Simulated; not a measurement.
# Nb (fcc type): how the settings move a single-point run

How sensitive is a single-point run of Nb (fcc type) to its settings? A reference run comes first, then two runs with altered input.

Method: reference: DFT, LDA, all-electron LAPW, scalar-relativistic.

1 further run of the same task is left out (it didn't finish). Runs told in other sessions of the task aren't counted.

## (1) The system as given

The structure is cubic, space group Fm-3m (No. 225). Conventional cell: a = 4.026 Å, b = 4.026 Å, c = 4.026 Å, α = 90.00°, β = 90.00°, γ = 90.00°. Nb (site symmetry m-3m) is surrounded by 12 Nb at 2.85 Å.

Structure file:

```xyz
1
Lattice="0.0000 2.0131 2.0131 2.0131 0.0000 2.0131 2.0131 2.0131 0.0000" Properties=species:S:1:pos:R:3 pbc="T T T"
Nb    0.0000    0.0000    0.0000
```

## (2) The reference run

input.yaml

```yaml
crystal:
  lattice:
    - [0.0, 2.0130774157, 2.0130774157]
    - [2.0130774157, 0.0, 2.0130774157]
    - [2.0130774157, 2.0130774157, 0.0]
  atoms:
    - { symbol: Nb, position: [0.0, 0.0, 0.0] }
kpoints:
  mp_grid: { grid: [18, 18, 18] }
scf:
  occupations: { method: fermi_dirac, width: 0.05 }
hamiltonian:
  xc: lda
  pseudopotentials: { kind: all_electron, lapw: { basis_error: 0.001 } }
output:
  forces: true
  stress: true
  eigenvalues: true
  populations: true
```

Launch:

```console
dft run input.yaml --threads 1 --pin off --max-ram 2048MiB --backend cpu --events-out ev --progress --plain --runs-dir out
```

Excerpt of the output:

```text
[...]
Basis set: ecut = 221.85479314199716 eV, 113 PW (Γ), exchange–correlation at level 2
[...]
k-points: 195 of 5832
[...]
SCF iter   1: F=—  HF=-103836.142059 eV  |F-HF|=—  |Δ(HF+E_count)|=         —  Δρ=3.87e-2  dr2=1.41e-1  ethr=4.85e-4  ⟨swp⟩=2.7  Hψ=23058  notcnv=0
preconditioner: auto → none  [metal: Δε(μ)=0.004 eV  Ē_g=8.422 eV  σ=0.050 eV  W_gap=0.02  n_scr=8 (ndim 8)  ℏωp=20.6 eV  f_vac=0.000  D(μ)=1.18/eV (n_scr^D=14)  sad-step TF]
SCF iter   2: F=—  HF=-103835.755768 eV  |F-HF|=—  |Δ(HF+E_count)|=   3.86e-1  Δρ=1.79e-2  dr2=3.57e-2  ethr=4.85e-4  ⟨swp⟩=2.3  Hψ=11572  notcnv=0
[...]
SCF iter   5: F=—  HF=-103835.733504 eV  |F-HF|=—  |Δ(HF+E_count)|=   1.30e-5  Δρ=3.95e-5  dr2=2.28e-7  ethr=1.97e-7  ⟨swp⟩=2.0  Hψ=10702  notcnv=0
SCF iter   6: F=-103835.733504 eV  HF=-103835.733504 eV  |F-HF|=8.15e-10  |Δ(HF+E_count)|=   2.29e-8  Δρ=1.01e-6  dr2=5.81e-11  ethr=7.85e-10  ⟨swp⟩=2.9  Hψ=10904  notcnv=0
[...]
SCF converged after 6 iterations
Free energy (F): -103835.733504 eV
[...]
E sigma→0 (E₀):  -103835.727726 eV
[...]
Fermi energy:    22.432365 eV
[...]
  P = ⅓ Tr σ = 17.5996 GPa (175.996 kbar)
[...]
```

Run time: 16 s. Hardware: 1 thread of Arm Neoverse V1, shared host; peak memory 0.34 GiB.

## (3) Changing settings: mixing.algorithm msr1, mixing.beta 0.7, mixing.ndim 4

input.yaml, as its differences from that of step 2:

```diff
@@ -11,2 +11,3 @@
   occupations: { method: fermi_dirac, width: 0.05 }
+  mixing: { algorithm: msr1, beta: 0.7, ndim: 4 }
 hamiltonian:
```

Launch:

```console
dft run input.yaml --threads 1 --pin off --max-ram 2048MiB --backend cpu --events-out ev --progress --plain --runs-dir out
```

The program printed (excerpt; [...] marks lines left out):

```text
Nb: projections on atomic orbitals take those of the free atom 1s2 2s2 2p6 3s2 3p6 3d10 4s2 4p6 4d4 5s1, of charge +0.00 (hamiltonian.pseudopotentials.projection_atoms)
LAPW: plane waves up to 7.631 Å⁻¹, error target 1.0e-3 eV per atom; small_component_spin mean_spin; Nb in spheres of 1.423 Å, 29 of its electrons in bands, Dirac shells []
[...]
Pseudopotentials: kind: all_electron
Pseudopotential: Nb, LAPW, valence charge 29, Koelling and Harmon's equation, gaussian nucleus
Functional definition: SPW92
[...]
Crystal: 1 atoms, lattice volume = 16.316 Å³
Basis set: ecut = 221.85479314199716 eV, 113 PW (Γ), exchange–correlation at level 2
Bands: 19, of which v1, the nominal top of the filled ones, is band 15 counted from 1 (14 counted from 0)
Symmetry: 48 space group operations
Space group: Fm-3m (ITA 225), of the structure as read, at distance tolerance 2.5e-5 Å
k-points: 195 of 5832
[...]
SCF iter   1: F=—  HF=-103836.142059 eV  |F-HF|=—  |Δ(HF+E_count)|=         —  Δρ=3.87e-2  dr2=1.41e-1  ethr=4.85e-4  ⟨swp⟩=2.7  Hψ=23058  notcnv=0
[...]
SCF iter   9: F=-103835.733504 eV  HF=-103835.733504 eV  |F-HF|=7.01e-8  |Δ(HF+E_count)|=   4.38e-7  Δρ=3.01e-5  dr2=9.30e-8  ethr=5.79e-10  ⟨swp⟩=2.0  Hψ=10703  notcnv=0
[...]
SCF converged after 9 iterations
Free energy (F): -103835.733504 eV
[...]
E sigma→0 (E₀):  -103835.727725 eV
Entropy (-TS):   -0.011558 eV (-11.558 meV/atom)
Fermi energy:    22.432296 eV
[...]
--- Forces (eV/Å), atoms counted from 1 ---
  atom   1  Nb     0.00000000    -0.00000000     0.00000000
[...]
--- Stress (GPa, compression-positive) ---
       17.598868      -0.000000       0.000000
       -0.000000      17.598868      -0.000000
        0.000000      -0.000000      17.598868
  P = ⅓ Tr σ = 17.5989 GPa (175.989 kbar)
--- Band table (eV; the first three rows and the last of 195) ---
  k-point 0: bands = ["-319.4949", "-319.4949", "-319.4949", "-169.7515", "-169.7515", "-169.7375", "-169.7375", "-169.7375", "-32.0917", "-7.2043", "-7.2043", "-7.2043", "15.9558", "22.3899", "22.3899", "22.3899", "25.5232", "25.5232", "34.3388"]
[...]
--- Löwdin populations: 1 site ---
  site symbol       q [e]
     0     Nb     40.9659
  spilling = 0.000833 (of n_electrons = 41.000000)
```

It took 19 s on 1 thread of Arm Neoverse V1, shared host; peak memory 0.34 GiB.

With the changed mixing the energy agrees within 0.5 meV/atom. Cost: 9 SCF cycles against 6.

## (4) Changed: occupations.method tetrahedron, width left out

input.yaml, as its differences from that of step 2:

```diff
@@ -10,3 +10,3 @@
 scf:
-  occupations: { method: fermi_dirac, width: 0.05 }
+  occupations: { method: tetrahedron }
 hamiltonian:
```

Launch:

```console
dft run input.yaml --threads 1 --pin off --max-ram 2048MiB --backend cpu --events-out ev --progress --plain --runs-dir out
```

The program printed (excerpt; [...] marks lines left out):

```text
Warning: output.forces, output.stress, relax.cell or npt_langevin: where a Kohn–Sham band that disperses or a degenerate level is filled in part under the method tetrahedron, the forces or the stress that this run publishes need not agree with its energy (scf.occupations.method in the [...]
Nb: projections on atomic orbitals take those of the free atom 1s2 2s2 2p6 3s2 3p6 3d10 4s2 4p6 4d4 5s1, of charge +0.00 (hamiltonian.pseudopotentials.projection_atoms)
LAPW: plane waves up to 7.631 Å⁻¹, error target 1.0e-3 eV per atom; small_component_spin mean_spin; Nb in spheres of 1.423 Å, 29 of its electrons in bands, Dirac shells []
[...]
Pseudopotentials: kind: all_electron
Pseudopotential: Nb, LAPW, valence charge 29, Koelling and Harmon's equation, gaussian nucleus
Functional definition: SPW92
[...]
davidson cushion auto → on  (no smearing: the cushion is to keep the highest requested band from converging to the state above it; pin scf.eigensolver.cushion to override)
Crystal: 1 atoms, lattice volume = 16.316 Å³
[...]
SCF converged after 6 iterations
Stability not checked: this state was not tested for a lower state beside it, because cold or Methfessel-Paxton smearing, or corrected tetrahedra, fill the levels in a way that the test cannot read (fill_not_monotonic; see scf.lower_state_search)
Free energy (F): -103835.728565 eV
[...]
E sigma→0 (E₀):  -103835.728565 eV
Entropy (-TS):   -0.000025 eV (-0.025 meV/atom)
Fermi energy:    22.438950 eV
[...]
--- Forces (eV/Å), atoms counted from 1 ---
  atom   1  Nb     0.00000000     0.00000000     0.00000000
[...]
--- Stress (GPa, compression-positive) ---
       17.546933      -0.000000       0.000000
       -0.000000      17.546933       0.000000
        0.000000       0.000000      17.546933
  P = ⅓ Tr σ = 17.5469 GPa (175.469 kbar)
--- Band table (eV; the first three rows and the last of 195) ---
  k-point 0: bands = ["-319.4964", "-319.4964", "-319.4964", "-169.7530", "-169.7530", "-169.7390", "-169.7390", "-169.7390", "-32.0936", "-7.2061", "-7.2061", "-7.2061", "15.9559", "22.3885", "22.3885", "22.3885", "25.5223", "25.5223", "34.3373"]
[...]
--- Löwdin populations: 1 site ---
  site symbol       q [e]
     0     Nb     40.9656
  spilling = 0.000839 (of n_electrons = 41.000000)
```

It took 14 s on 1 thread of Arm Neoverse V1, shared host; peak memory 0.34 GiB.

Changing the smearing moves the energy by -0.8 meV/atom (σ→0 values).

## (5) Side by side

```
                                                     run     ending        energy change  pressure (GPa)  gap (eV)  force (eV/Å)  cycles  time
                                               reference  converged                    0            17.6      0.00          0.00       6  16 s
1: mixing.algorithm msr1, mixing.beta 0.7, mixing.ndim 4  converged         0.0 meV/atom            17.6      0.00          0.00       9  19 s
       2: occupations.method tetrahedron, width left out  converged  -0.8 meV/atom (σ→0)            17.5      0.00          0.00       6  14 s
```

Residual by cycle in the longest SCF loop of each run; runs are numbered as in the table. The quantity is the density residual dr2, in eV.

```
cycle  reference    run 1    run 2
    1      0.141    0.141    0.142
    2     0.0357   0.0137   0.0359
    3    0.00443   0.0103  0.00442
    4     5.7e-5  0.00265   5.5e-5
    5     2.3e-7   2.3e-4   2.7e-7
    6    5.8e-11   2.2e-5  7.3e-11
    7          -   2.4e-6        -
    8          -   1.7e-7        -
    9          -   9.3e-8        -
```

The pressure spans 17.5 to 17.6 GPa over the reference and the converged variants. The structure is not at rest: the sound run finds 18 GPa, so these are no properties of the relaxed crystal. 
